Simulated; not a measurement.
# ScTl4: the cost of one run

Program: an electronic-structure code. Level of theory: DFT PBEsol, scalar-relativistic, plane waves, PAW. These are calculated values, not measurements.

1 further run of the same task is left out (set aside as unsound or not needed). Runs told in other sessions of the task aren't counted.

## (1) Starting point

Symmetry: I4/m, No. 87, tetragonal system. The conventional cell has a = 6.523 Å, b = 6.523 Å, c = 4.038 Å, α = 90.00°, β = 90.00°, γ = 90.00°. Sc (site symmetry 4/m) is surrounded by 12 Ag at 2.89 to 2.92 Å. Ag (site symmetry m) has 9 Ag at 2.88 to 2.92 Å and 3 Sc at 2.89 to 2.92 Å in its first shell of neighbours.

Coordinates:

```
Sc Ag
1.0
    -3.26157    3.26157    2.01876
     3.26157   -3.26157    2.01876
     3.26157    3.26157   -2.01876
Sc Ag
1 4
Direct
  0.00000 0.00000 0.00000
  0.59955 0.19928 0.79883
  0.80072 0.59955 0.40026
  0.40045 0.80072 0.20117
  0.19928 0.40045 0.59974
```

It is the result of an earlier relaxation at this level (volume 17.18 Å³/atom; gap on the mesh: none (metal)).

## (2) Swap Ag → Tl

The start of ScTl4: fractional positions of relaxed ScAg4, cell scaled by 1.000, a guess from tabulated radii.

## (3) A first look at the start (ScTl4)

input.yaml reads:

```yaml
crystal:
  lattice:
    - [-3.2615730552, 3.2615730552, 2.0187569562]
    - [3.2615730552, -3.2615730552, 2.0187569562]
    - [3.2615730552, 3.2615730552, -2.0187569562]
  atoms:
    - { symbol: Sc, position: [0.0, 0.0, 0.0] }
    - { symbol: Tl, position: [0.5995494873, 0.1992848811, 0.7988343684] }
    - { symbol: Tl, position: [0.8007151189, 0.5995494873, 0.4002646062] }
    - { symbol: Tl, position: [0.4004505127, 0.8007151189, 0.2011656316] }
    - { symbol: Tl, position: [0.1992848811, 0.4004505127, 0.5997353938] }
basis:
  ecutwfc: 420
kpoints:
  mp_grid: { grid: [6, 6, 6] }
hamiltonian:
  xc: pbesol
scf:
  occupations: { method: gaussian, width: 0.1 }
output:
  forces: true
  stress: true
  eigenvalues: true
```

Launch:

```
dft run input.yaml --threads 1 --pin off --max-ram 2560MiB --backend cpu --events-out ev --progress --plain --runs-dir out
```

Q: Estimate wall time and peak memory on 1 thread of Arm Neoverse V2, shared host.

About 5.6 s, with a peak of 0.4 GiB.
